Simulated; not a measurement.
# Zr3Si2: one candidate structure, part 3 of 3

Where does Zr3Si2 go from the start given, tetradymite type (R-3m, No. 166)?

DFT PBE, scalar-relativistic, plane waves, PAW. Earlier steps stand in the parts before.

**4. Full relaxation**

Input file input.yaml:

```yaml
crystal:
  lattice:
    - [1.871592555, 1.0805644654, 8.6828411426]
    - [-1.871592555, 1.0805644654, 8.6828411426]
    - [0.0, -2.1611289308, 8.6828411426]
  atoms:
    - { symbol: Zr, position: [0.0, 0.0, 0.0] }
    - { symbol: Zr, position: [0.21384759, 0.21384759, 0.21384759] }
    - { symbol: Zr, position: [0.78615241, 0.78615241, 0.78615241] }
    - { symbol: Si, position: [0.3946015564, 0.3946015564, 0.3946015564] }
    - { symbol: Si, position: [0.6053984436, 0.6053984436, 0.6053984436] }
basis:
  ecutwfc: 420
kpoints:
  mp_grid: { grid: [12, 12, 12] }
hamiltonian:
  xc: pbe
scf:
  occupations: { method: gaussian, width: 0.1 }
output:
  forces: true
  stress: true
  eigenvalues: true
relax:
  adjacent_minimum: "off"
  f_tol: 0.01
  max_steps: 80
  cell: { stress_tol: 0.05 }
```

Launch:

```
$ dft run input.yaml --threads 1 --pin off --max-ram 2560MiB --backend cpu --events-out ev --progress --plain --runs-dir out
```

The program printed:

```text
Warning: RAYON_NUM_THREADS=1 ignored (pool sized by the plan → 1); use --threads N
basis.fft_grid_basis auto: the FFT boxes are laid along the combinations [[1, 0, -1], [0, 1, -1], [0, 0, 1]] of the cell's own vectors, 3.743, 3.743 and 8.948 Å long. The dense box has 27×27×60 points. Along the cell's own vectors, as sized, it would have 60×60×60, 4.94 times as many. Of the 12 symmetry operations that the crystal satisfies within crystal.symmetry.tolerance (time reversal apart; of a slab, those that keep its plane) the dense box along the cell's own vectors carries 12, and the one as laid loses 8 of those. basis.fft_grid_basis: typed keeps the cell's own vectors: state it where this run's energies or levels are differenced outside the engine with another run's, or held beside a run that keeps those vectors.
Engine: dft, x86_64-unknown-linux-gnu
Pseudopotentials: kind: paw
Pseudopotential: Zr, paw, valence charge 12, recommended cutoff 420 eV (normal), Zr.paw
Pseudopotential: Si, paw, valence charge 4, recommended cutoff 420 eV (normal), Si.paw
Functional definition: PBE
  parameter kappa = 0.804
  parameter beta = 0.06672455060314922
  exchange = pbe_x(kappa = kappa, mu = beta*pi^2/3)
  correlation = pbe_c(beta = beta)
Crystal: 5 atoms, lattice volume = 105.360 Å³
Basis set: ecut = 420 eV, 2069 PW (Γ), FFT grids on a1−a3, a2−a3, a3, exchange–correlation on 54×54×120 points (8 copies of the dense FFT grid, shifted against one another)
Bands: 27, of which v1, the nominal top of the filled ones, is band 22 counted from 1 (21 counted from 0)
Symmetry: 12 space group operations
Space group: R-3m (ITA 166), of the structure as read, at distance tolerance 4.7e-5 Å
k-points: 189 of 1728
Non-local potential: Zr, projectors of the file, l = 0: 3, l = 1: 2, l = 2: 2, l = 3: 2
Non-local potential: Si, projectors of the file, l = 0: 2, l = 1: 2, l = 2: 2
PAW form: soft (Blöchl's): semilocal exchange-correlation on the pseudo side does not see the compensation charge
PAW one-centre angular grid: Zr, 590 points (default); XC on 64 Gauss nodes
PAW one-centre angular grid: Si, 110 points (default); XC on 64 Gauss nodes
Initial density: superposition of atomic densities (neutral atoms: chi_scale 0, normalization atom), corrected by the library's trained network
Initial wavefunctions: pseudopotential atomic-orbital guess
Functional: x = pbe(κ = 0.804, μ = 0.2195149727645171), c = pbe(β = 0.06672455060314922)
SCF iter   1: F=—  HF=-13825.343940 eV  |F-HF|=—  |Δ(HF+E_count)|=         —  Δρ=3.74e-3  dr2=5.39e-2  ethr=1.77e-3  ⟨swp⟩=5.4  Hψ=22481  notcnv=0
preconditioner: auto → Kerker (q_TF=auto, 2.359 Å⁻¹)  [metal: Δε(μ)=0.001 eV  Ē_g=4.518 eV  σ=0.100 eV  W_gap=0.01  n_scr=30 (ndim 8)  ℏωp=16.2 eV  f_vac=0.000  D(μ)=2.68/eV (n_scr^D=16)]
SCF iter   2: F=—  HF=-13825.338761 eV  |F-HF|=—  |Δ(HF+E_count)|=   5.18e-3  Δρ=1.97e-3  dr2=1.07e-2  ethr=1.23e-4  ⟨swp⟩=1.0  Hψ=6615  notcnv=0
SCF iter   3: F=—  HF=-13825.337479 eV  |F-HF|=—  |Δ(HF+E_count)|=   1.28e-3  Δρ=4.51e-4  dr2=3.35e-4  ethr=2.43e-5  ⟨swp⟩=2.3  Hψ=6500  notcnv=0
SCF iter   4: F=—  HF=-13825.337441 eV  |F-HF|=—  |Δ(HF+E_count)|=   3.78e-5  Δρ=8.07e-5  dr2=7.37e-6  ethr=7.60e-7  ⟨swp⟩=2.1  Hψ=8637  notcnv=0
SCF iter   5: F=—  HF=-13825.337447 eV  |F-HF|=—  |Δ(HF+E_count)|=   5.98e-6  Δρ=1.90e-5  dr2=4.53e-7  ethr=1.67e-8  ⟨swp⟩=2.4  Hψ=7813  notcnv=0
SCF iter   6: F=-13825.337447 eV  HF=-13825.337447 eV  |F-HF|=5.06e-8  |Δ(HF+E_count)|=   1.01e-8  Δρ=4.53e-6  dr2=6.56e-8  ethr=2.27e-10  ⟨swp⟩=6.4  Hψ=21446  notcnv=0
SCF 1 converged in 6 iterations: F = -13825.337447 eV  dr2 = 6.56e-8
relax step   1: F+E_penalty+E_count = -13825.33744719 eV  Δ(F+E_penalty+E_count) = +0.000e0 eV  max|allowed force component| = 1.856e-2 eV/Å  Δτ_max = 0.0000 Å  P = -0.050 GPa  Ω = 105.360 Å³  (6 SCF iters, dr2 threshold 1.00e-7 eV, accepted)
Crystal: 5 atoms, lattice volume = 104.699 Å³
Initial density: handed on by an earlier stage of this run
Initial wavefunctions: those handed on with the density
iter 1 solved again at ethr=1.61e-4 eV; its pass at ethr=3.10e-3 eV (dr2=7.10e-2 eV) is discarded
SCF iter   1: F=—  HF=-13825.340598 eV  |F-HF|=—  |Δ(HF+E_count)|=         —  Δρ=2.79e-3  dr2=7.22e-2  ethr=1.61e-4  ⟨swp⟩=1.0  Hψ=24522  notcnv=0
preconditioner: auto → Kerker (q_TF=auto, 2.361 Å⁻¹)  [metal: Δε(μ)=0.003 eV  Ē_g=4.484 eV  σ=0.100 eV  W_gap=0.02  n_scr=30 (ndim 8)  ℏωp=16.2 eV  f_vac=0.000  D(μ)=2.79/eV (n_scr^D=24)]
SCF iter   2: F=—  HF=-13825.335943 eV  |F-HF|=—  |Δ(HF+E_count)|=   4.66e-3  Δρ=1.12e-3  dr2=8.64e-3  ethr=1.61e-4  ⟨swp⟩=1.1  Hψ=5117  notcnv=0
SCF iter   3: F=—  HF=-13825.335127 eV  |F-HF|=—  |Δ(HF+E_count)|=   8.16e-4  Δρ=3.66e-4  dr2=7.89e-4  ethr=1.96e-5  ⟨swp⟩=1.3  Hψ=5190  notcnv=0
SCF iter   4: F=—  HF=-13825.335016 eV  |F-HF|=—  |Δ(HF+E_count)|=   1.11e-4  Δρ=9.05e-5  dr2=2.79e-5  ethr=1.79e-6  ⟨swp⟩=2.0  Hψ=5860  notcnv=0
SCF iter   5: F=—  HF=-13825.335017 eV  |F-HF|=—  |Δ(HF+E_count)|=   1.45e-6  Δρ=2.54e-5  dr2=1.51e-6  ethr=6.35e-8  ⟨swp⟩=2.0  Hψ=6209  notcnv=0
SCF iter   6: F=-13825.335017 eV  HF=-13825.335017 eV  |F-HF|=2.80e-8  |Δ(HF+E_count)|=   2.20e-7  Δρ=5.82e-6  dr2=5.99e-8  ethr=1.84e-10  ⟨swp⟩=4.6  Hψ=24263  notcnv=0
SCF 2 converged in 6 iterations: F = -13825.335017 eV  dr2 = 5.99e-8
relax step   2: F+E_penalty+E_count = -13825.33501690 eV  Δ(F+E_penalty+E_count) = +2.430e-3 eV  max|allowed force component| = 1.182e-1 eV/Å  Δτ_max = 0.0216 Å  P = +0.260 GPa  Ω = 104.699 Å³  energy of the carried Pulay correction = +8.387e-5 eV  (6 SCF iters, dr2 threshold 8.09e-8 eV, rejected (line search))
Crystal: 5 atoms, lattice volume = 105.231 Å³
Basis set: ecut = 420 eV, 2081 PW (Γ), FFT grids on a1−a3, a2−a3, a3, exchange–correlation on 54×54×120 points (8 copies of the dense FFT grid, shifted against one another)
iter 1 solved again at ethr=9.81e-5 eV; its pass at ethr=3.10e-3 eV (dr2=4.32e-2 eV) is discarded
SCF iter   1: F=—  HF=-13825.341384 eV  |F-HF|=—  |Δ(HF+E_count)|=         —  Δρ=2.17e-3  dr2=4.30e-2  ethr=9.81e-5  ⟨swp⟩=1.0  Hψ=24191  notcnv=0
preconditioner: auto → Kerker (q_TF=auto, 2.359 Å⁻¹)  [metal: Δε(μ)=0.001 eV  Ē_g=4.509 eV  σ=0.100 eV  W_gap=0.01  n_scr=30 (ndim 8)  ℏωp=16.2 eV  f_vac=0.000  D(μ)=2.71/eV (n_scr^D=16)]
SCF iter   2: F=—  HF=-13825.338547 eV  |F-HF|=—  |Δ(HF+E_count)|=   2.84e-3  Δρ=8.94e-4  dr2=5.49e-3  ethr=9.76e-5  ⟨swp⟩=1.1  Hψ=5120  notcnv=0
SCF iter   3: F=—  HF=-13825.338026 eV  |F-HF|=—  |Δ(HF+E_count)|=   5.21e-4  Δρ=2.86e-4  dr2=4.96e-4  ethr=1.25e-5  ⟨swp⟩=1.4  Hψ=5220  notcnv=0
SCF iter   4: F=—  HF=-13825.337958 eV  |F-HF|=—  |Δ(HF+E_count)|=   6.84e-5  Δρ=7.13e-5  dr2=1.87e-5  ethr=1.13e-6  ⟨swp⟩=2.0  Hψ=5818  notcnv=0
SCF iter   5: F=—  HF=-13825.337963 eV  |F-HF|=—  |Δ(HF+E_count)|=   4.73e-6  Δρ=2.15e-5  dr2=1.20e-6  ethr=4.24e-8  ⟨swp⟩=2.1  Hψ=6194  notcnv=0
SCF iter   6: F=—  HF=-13825.337962 eV  |F-HF|=—  |Δ(HF+E_count)|=   5.93e-7  Δρ=4.79e-6  dr2=4.09e-8  ethr=2.72e-9  ⟨swp⟩=2.0  Hψ=6753  notcnv=0
SCF iter   7: F=—  HF=-13825.337962 eV  |F-HF|=—  |Δ(HF+E_count)|=   1.45e-9  Δρ=8.51e-7  dr2=1.10e-9  ethr=9.30e-11  ⟨swp⟩=2.2  Hψ=6349  notcnv=0
SCF iter   8: F=—  HF=-13825.337962 eV  |F-HF|=—  |Δ(HF+E_count)|=  6.73e-11  Δρ=1.66e-7  dr2=5.36e-11  ethr=2.51e-12  ⟨swp⟩=2.4  Hψ=7283  notcnv=0
SCF iter   9: F=-13825.337962 eV  HF=-13825.337962 eV  |F-HF|=0.00e0  |Δ(HF+E_count)|=  1.82e-12  Δρ=3.15e-8  dr2=1.38e-12  ethr=1.00e-12  ⟨swp⟩=4.5  Hψ=16159  notcnv=0
SCF 3 converged in 9 iterations: F = -13825.337962 eV  dr2 = 1.38e-12
relax step   3: F+E_penalty+E_count = -13825.33796212 eV  Δ(F+E_penalty+E_count) = -5.149e-4 eV  max|allowed force component| = 6.880e-3 eV/Å  Δτ_max = 0.0038 Å  P = +0.016 GPa  Ω = 105.231 Å³  energy of the carried Pulay correction = +1.627e-5 eV  (9 SCF iters, accepted)
Crystal: 5 atoms, lattice volume = 105.344 Å³
iter 1 solved again at ethr=2.55e-7 eV; its pass at ethr=3.10e-3 eV (dr2=1.12e-4 eV) is discarded
SCF iter   1: F=—  HF=-13825.337963 eV  |F-HF|=—  |Δ(HF+E_count)|=         —  Δρ=1.90e-4  dr2=1.14e-4  ethr=2.55e-7  ⟨swp⟩=2.1  Hψ=27503  notcnv=0
preconditioner: auto → Kerker (q_TF=auto, 2.359 Å⁻¹)  [metal: Δε(μ)=0.004 eV  Ē_g=4.489 eV  σ=0.100 eV  W_gap=0.02  n_scr=30 (ndim 8)  ℏωp=16.2 eV  f_vac=0.000  D(μ)=2.68/eV (n_scr^D=16)]
SCF iter   2: F=—  HF=-13825.337946 eV  |F-HF|=—  |Δ(HF+E_count)|=   1.70e-5  Δρ=1.01e-4  dr2=3.82e-5  ethr=2.55e-7  ⟨swp⟩=1.3  Hψ=5243  notcnv=0
SCF iter   3: F=—  HF=-13825.337946 eV  |F-HF|=—  |Δ(HF+E_count)|=   3.84e-7  Δρ=2.45e-5  dr2=1.84e-6  ethr=8.68e-8  ⟨swp⟩=2.0  Hψ=6046  notcnv=0
SCF iter   4: F=—  HF=-13825.337944 eV  |F-HF|=—  |Δ(HF+E_count)|=   1.64e-6  Δρ=7.34e-6  dr2=2.74e-7  ethr=4.18e-9  ⟨swp⟩=2.0  Hψ=6620  notcnv=0
SCF iter   5: F=-13825.337944 eV  HF=-13825.337944 eV  |F-HF|=7.57e-9  |Δ(HF+E_count)|=   3.62e-8  Δρ=3.09e-6  dr2=1.66e-8  ethr=4.44e-11  ⟨swp⟩=3.1  Hψ=20099  notcnv=0
SCF 4 converged in 5 iterations: F = -13825.337944 eV  dr2 = 1.66e-8
relax step   4: F+E_penalty+E_count = -13825.33794427 eV  Δ(F+E_penalty+E_count) = +1.785e-5 eV  max|allowed force component| = 1.891e-2 eV/Å  Δτ_max = 0.0012 Å  P = -0.113 GPa  Ω = 105.344 Å³  energy of the carried Pulay correction = +1.992e-6 eV  (5 SCF iters, dr2 threshold 1.95e-8 eV, rejected (line search))
Crystal: 5 atoms, lattice volume = 105.246 Å³
iter 1 solved again at ethr=2.68e-7 eV; its pass at ethr=3.10e-3 eV (dr2=1.18e-4 eV) is discarded
SCF iter   1: F=—  HF=-13825.338011 eV  |F-HF|=—  |Δ(HF+E_count)|=         —  Δρ=1.57e-4  dr2=1.19e-4  ethr=2.68e-7  ⟨swp⟩=1.4  Hψ=23951  notcnv=0
preconditioner: auto → Kerker (q_TF=auto, 2.359 Å⁻¹)  [metal: Δε(μ)=0.004 eV  Ē_g=4.494 eV  σ=0.100 eV  W_gap=0.02  n_scr=30 (ndim 8)  ℏωp=16.2 eV  f_vac=0.000  D(μ)=2.66/eV (n_scr^D=16)]
SCF iter   2: F=—  HF=-13825.337999 eV  |F-HF|=—  |Δ(HF+E_count)|=   1.19e-5  Δρ=8.43e-5  dr2=3.32e-5  ethr=2.68e-7  ⟨swp⟩=1.1  Hψ=5121  notcnv=0
SCF iter   3: F=—  HF=-13825.338002 eV  |F-HF|=—  |Δ(HF+E_count)|=   2.05e-6  Δρ=1.36e-5  dr2=1.34e-6  ethr=7.54e-8  ⟨swp⟩=2.0  Hψ=6267  notcnv=0
SCF iter   4: F=—  HF=-13825.338000 eV  |F-HF|=—  |Δ(HF+E_count)|=   1.89e-6  Δρ=5.10e-6  dr2=5.36e-8  ethr=3.05e-9  ⟨swp⟩=2.0  Hψ=6010  notcnv=0
SCF iter   5: F=—  HF=-13825.338000 eV  |F-HF|=—  |Δ(HF+E_count)|=   1.04e-8  Δρ=2.00e-6  dr2=1.59e-8  ethr=1.22e-10  ⟨swp⟩=2.0  Hψ=7038  notcnv=0
SCF iter   6: F=—  HF=-13825.338000 eV  |F-HF|=—  |Δ(HF+E_count)|=   2.02e-9  Δρ=3.91e-7  dr2=2.22e-10  ethr=3.62e-11  ⟨swp⟩=2.0  Hψ=5990  notcnv=0
SCF iter   7: F=-13825.338000 eV  HF=-13825.338000 eV  |F-HF|=3.64e-12  |Δ(HF+E_count)|=  1.46e-11  Δρ=8.27e-8  dr2=1.03e-11  ethr=1.00e-12  ⟨swp⟩=4.0  Hψ=18371  notcnv=0
SCF 5 converged in 7 iterations: F = -13825.338000 eV  dr2 = 1.03e-11
relax step   5: F+E_penalty+E_count = -13825.33799964 eV  Δ(F+E_penalty+E_count) = -3.752e-5 eV  max|allowed force component| = 2.328e-3 eV/Å  Δτ_max = 0.0008 Å  P = +0.006 GPa  Ω = 105.246 Å³  energy of the carried Pulay correction = +1.444e-5 eV  (7 SCF iters, accepted)
Crystal: 5 atoms, lattice volume = 105.250 Å³
iter 1 solved again at ethr=4.81e-8 eV; its pass at ethr=3.10e-3 eV (dr2=2.12e-5 eV) is discarded
SCF iter   1: F=—  HF=-13825.338018 eV  |F-HF|=—  |Δ(HF+E_count)|=         —  Δρ=9.63e-5  dr2=2.12e-5  ethr=4.81e-8  ⟨swp⟩=2.3  Hψ=27689  notcnv=0
preconditioner: auto → Kerker (q_TF=auto, 2.359 Å⁻¹)  [metal: Δε(μ)=0.003 eV  Ē_g=4.492 eV  σ=0.100 eV  W_gap=0.02  n_scr=30 (ndim 8)  ℏωp=16.2 eV  f_vac=0.000  D(μ)=2.68/eV (n_scr^D=16)]
SCF iter   2: F=—  HF=-13825.338023 eV  |F-HF|=—  |Δ(HF+E_count)|=   4.90e-6  Δρ=5.28e-5  dr2=6.59e-6  ethr=4.81e-8  ⟨swp⟩=1.9  Hψ=5552  notcnv=0
SCF iter   3: F=—  HF=-13825.338021 eV  |F-HF|=—  |Δ(HF+E_count)|=   1.92e-6  Δρ=1.64e-5  dr2=6.62e-7  ethr=1.50e-8  ⟨swp⟩=2.1  Hψ=5949  notcnv=0
SCF iter   4: F=—  HF=-13825.338021 eV  |F-HF|=—  |Δ(HF+E_count)|=   1.76e-7  Δρ=3.29e-6  dr2=4.66e-8  ethr=1.50e-9  ⟨swp⟩=2.0  Hψ=6641  notcnv=0
SCF iter   5: F=-13825.338021 eV  HF=-13825.338021 eV  |F-HF|=9.53e-10  |Δ(HF+E_count)|=   7.00e-9  Δρ=1.20e-6  dr2=2.30e-9  ethr=1.56e-11  ⟨swp⟩=4.1  Hψ=16187  notcnv=0
SCF 6 converged in 5 iterations: F = -13825.338021 eV  dr2 = 2.30e-9
relax step   6: F+E_penalty+E_count = -13825.33802114 eV  Δ(F+E_penalty+E_count) = -2.150e-5 eV  max|allowed force component| = 1.546e-4 eV/Å  Δτ_max = 0.0006 Å  P = +0.001 GPa  Ω = 105.250 Å³  energy of the carried Pulay correction = +1.388e-5 eV  (5 SCF iters, dr2 threshold 6.86e-9 eV, accepted)
Basis set: ecut = 420 eV, 2069 PW (Γ), FFT grids on a1−a3, a2−a3, a3, exchange–correlation on 50×50×128 points (8 copies of the dense FFT grid, shifted against one another)
Initial wavefunctions: pseudopotential atomic-orbital guess (no wavefunctions were taken with the density)
iter 1 solved again at ethr=1.57e-7 eV; its pass at ethr=3.10e-3 eV (dr2=6.92e-5 eV) is discarded
SCF iter   1: F=—  HF=-13825.338005 eV  |F-HF|=—  |Δ(HF+E_count)|=         —  Δρ=5.40e-6  dr2=4.77e-9  ethr=1.57e-7  ⟨swp⟩=3.0  Hψ=35143  notcnv=0
eigensolver tolerance schedule: the retry pair's looser diagonalisation over-reported the residual by 14502.59 of it (diagonalisation noise at 2.78 of the residual, at the tolerance the schedule requests for it); recorded, not acted on — ethr = c·dr2/N_el stays at c = 1.0e-1
SCF iter   2: F=—  HF=-13825.338011 eV  |F-HF|=—  |Δ(HF+E_count)|=   6.51e-6  Δρ=2.82e-6  dr2=1.60e-9  ethr=1.08e-11  ⟨swp⟩=2.9  Hψ=11331  notcnv=0
SCF iter   3: F=—  HF=-13825.338011 eV  |F-HF|=—  |Δ(HF+E_count)|=   1.16e-8  Δρ=3.65e-7  dr2=3.14e-10  ethr=3.64e-12  ⟨swp⟩=2.0  Hψ=6984  notcnv=0
SCF iter   4: F=—  HF=-13825.338011 eV  |F-HF|=—  |Δ(HF+E_count)|=  1.09e-11  Δρ=1.99e-7  dr2=5.47e-11  ethr=1.00e-12  ⟨swp⟩=1.0  Hψ=5103  notcnv=0
SCF iter   5: F=-13825.338011 eV  HF=-13825.338011 eV  |F-HF|=1.09e-11  |Δ(HF+E_count)|=  1.82e-11  Δρ=5.89e-8  dr2=1.66e-11  ethr=1.00e-12  ⟨swp⟩=4.4  Hψ=16045  notcnv=0
SCF 7 converged in 5 iterations: F = -13825.338011 eV  dr2 = 1.66e-11
relax step   7: F+E_penalty+E_count = -13825.33801107 eV  Δ(F+E_penalty+E_count) = +1.007e-5 eV  max|allowed force component| = 1.411e-4 eV/Å  Δτ_max = 0.0000 Å  P = +0.001 GPa  Ω = 105.250 Å³  stress off target by 2.20e-3 GPa  SCF on the basis re-selected at this cell (its energy is not comparable with the rows above)  (5 SCF iters)
basis re-selected at this cell: Δ(F+E_penalty+E_count) = +1.007e-5 eV, ΔP = -0.000 GPa vs the last step (what re-selecting the basis moved, of the pressure what is left beyond the Pulay correction that the steps carried, after the strain that the cell walked since its last selection, with what the two solves' SCF thresholds leave and, on support functions, any second-order correction that the steps lacked; it is no measure of the basis error at this ecutwfc). The dense FFT grid was sized anew with the basis: this SCF ran on 25×25×64 points, the steps before it on 27×27×60, so part of this shift can come from that change (see relax.cell in the input reference). This SCF's stress stands 2.20e-3 GPa from its target on what of the cell is left free (relax.cell.stress_tol is 5.00e-2 GPa) and its largest allowed force component is 1.41e-4 eV/Å (relax.f_tol is 1.00e-2 eV/Å): within both
SCF converged after 5 iterations
Free energy (F): -13825.338011 eV
Harris-Foulkes:  -13825.338011 eV  (|F-HF|=1.09e-11)
Internal energy: -13825.324606 eV  (E = F + TS)
E sigma→0 (E₀):  -13825.331309 eV
Entropy (-TS):   -0.013405 eV (-2.681 meV/atom)
Fermi energy:    11.244417 eV
--- Per-component energies (eV) ---
  E_band       = -327.495895
  E_kinetic    = 1078.707823
  E_local      = -2183.456592  (includes V_loc(G=0)·N_el)
  E_nonlocal   = 293.367215
  E_hartree    = 698.472220
  E_xc         = -596.239680
  E_vxc        = -667.362855  (∫ρ·V_xc dr)
  E_paw        = -9887.463933  (= ΣΔE_a)
  E_vpaw       = -245.696008  (= ΣTr[D̂ρ^β])
  E_aug_tail   = 0.000083  (compensation charges beyond the density's cutoff)
  E_ewald      = -3228.711742
  E_smearing   = -0.013405  (= −TS)
  E_closure    = -0.000000  (closes the sum)
  Σ components = -13825.338011   (vs F -13825.338011, Δ=0.00e0)
--- Forces (eV/Å), atoms counted from 1 ---
  atom   1  Zr    -0.00000000     0.00000000     0.00000000
  atom   2  Zr     0.00000000     0.00000000    -0.00012317
  atom   3  Zr    -0.00000000    -0.00000000     0.00012317
  atom   4  Si     0.00000000     0.00000000     0.00014110
  atom   5  Si    -0.00000000    -0.00000000    -0.00014110
  max |Σ_I F_I| component: 5.78e-19 eV/Å
--- Stress (GPa, compression-positive) ---
       -0.000184       0.000000       0.000000
        0.000000      -0.000184       0.000000
        0.000000       0.000000       0.002199
  P = ⅓ Tr σ = 0.0006 GPa (0.006 kbar)
--- Band table (eV; the first three rows and the last of 189) ---
  k-point 0: bands = ["-37.2473", "-37.1938", "-37.1413", "-15.4570", "-15.3047", "-15.2161", "-15.2161", "-15.1406", "-15.1406", "-15.1195", "-15.1195", "-15.0958", "2.4017", "3.8798", "6.8230", "9.3186", "9.9515", "9.9515", "10.6936", "11.2247", "11.2247", "12.0112", "12.0112", "12.2887", "12.2887", "12.4770", "13.0186"]
  k-point 1: bands = ["-37.2455", "-37.1937", "-37.1403", "-15.4533", "-15.3093", "-15.2233", "-15.2208", "-15.1504", "-15.1431", "-15.1341", "-15.1215", "-15.0957", "2.5050", "3.9123", "6.9563", "9.3012", "9.8881", "10.0089", "10.6155", "10.8312", "11.1446", "11.7243", "12.0493", "12.0493", "12.2590", "12.5891", "13.2822"]
  k-point 2: bands = ["-37.2406", "-37.1935", "-37.1377", "-15.4439", "-15.3302", "-15.2331", "-15.2321", "-15.1756", "-15.1741", "-15.1505", "-15.1264", "-15.0981", "2.8029", "4.0001", "7.3381", "9.1808", "9.7888", "9.9055", "10.1573", "10.6085", "10.8648", "11.2337", "11.7552", "12.2307", "12.5316", "12.8290", "13.5917"]
  k-point 188: bands = ["-37.2469", "-37.1945", "-37.1409", "-15.4871", "-15.2266", "-15.2171", "-15.2171", "-15.1439", "-15.1347", "-15.1347", "-15.1244", "-15.1244", "2.5426", "3.5752", "7.4155", "8.6514", "10.0863", "10.0863", "10.8469", "10.8469", "11.0054", "11.7713", "11.7713", "12.2863", "12.9114", "12.9114", "13.4169"]
--- Relaxed structure (6 steps of the walk, 4 accepted, 1 SCFs on fresh bases) ---
  F+E_penalty+E_count = -13825.33801107 eV   max|allowed force component| = 1.411e-4 eV/Å   (the final SCF, on the basis selected at the relaxed cell)
  cell:  # Å, volume = 105.2501 Å³
    - [1.8670106852859656, 1.0779191217297595, 8.716423553794037]
    - [-1.8670106852859656, 1.0779191217297595, 8.716423553794037]
    - [2.2409497289136216e-33, -2.155838243459519, 8.716423553794037]
  atoms:
    - { symbol: Zr, position: [-1.1654273192773438e-20, -1.165427319277346e-20, -1.1654273192773517e-20] }
    - { symbol: Zr, position: [0.21371439666410905, 0.21371439666410905, 0.21371439666410905] }
    - { symbol: Zr, position: [0.7862856033358909, 0.7862856033358909, 0.7862856033358909] }
    - { symbol: Si, position: [0.39466398737992464, 0.39466398737992464, 0.39466398737992464] }
    - { symbol: Si, position: [0.6053360126200754, 0.6053360126200754, 0.6053360126200754] }
```

It took 1.7 min on 1 thread of Intel Xeon 6975P-C (Granite Rapids), shared host; peak memory 0.75 GiB.

The steps of the relaxation:

| step | E - E(step 1) (eV/cell) | largest force component (eV/Å) | pressure (GPa) | volume (Å³) |
| --- | --- | --- | --- | --- |
| 1 | 0.0000 | 0.0186 | -0.05 | 105.36 |
| 2 | 0.0024 | 0.1182 | 0.26 | 104.70 |
| 3 | -0.0005 | 0.0069 | 0.02 | 105.23 |
| 4 | -0.0005 | 0.0189 | -0.11 | 105.34 |
| 5 | -0.0006 | 0.0023 | 0.01 | 105.25 |
| 6 | -0.0006 | 0.0002 | 0.00 | 105.25 |
| 7 | -0.0006 | 0.0001 | 0.00 | 105.25 |

Step 1 is the start. Step 7 repeats the geometry before it on a plane-wave basis chosen anew for that cell, so its energy need not be comparable with the rows above. Steps 2, 4 were tried and not accepted.

Lengths and angles in the start's conventional setting:

|  | before | after | change |
| --- | --- | --- | --- |
| a (Å) | 3.743 | 3.734 | -0.2 % |
| b (Å) | 3.743 | 3.734 | -0.2 % |
| c (Å) | 26.049 | 26.149 | +0.4 % |
| volume (Å³/atom) | 21.07 | 21.05 | -0.1 % |
| shortest distance (Å) | 2.640 | 2.640 | 0.0 % |
| space group (0.01 Å) | R-3m | R-3m | same |

Forces and stress were held to the start's 12 operations: a distortion of lower symmetry was not tested.

**5. Results**

This closing draws on all 3 parts. Changes of volume or cell count from the first structure of part 1.

Formation energies count from the elements, computed with the same settings in runs not shown here.

| quantity | value |
| --- | --- |
| cell (conventional) | a = 3.734 Å, b = 3.734 Å, c = 26.149 Å, α = 90.00°, β = 90.00°, γ = 120.00° |
| space group | R-3m (No. 166) |
| volume | 21.05 Å³/atom |
| gap on the mesh | none (metal) |
| formation energy from the elements | -0.441 eV/atom |

In words: The space group stayed R-3m, and from the first guess the volume went from 18.89 to 21.05 Å³/atom. With -0.44 eV/atom it lies under the elements, which doesn't yet make it stable against other compounds of them.
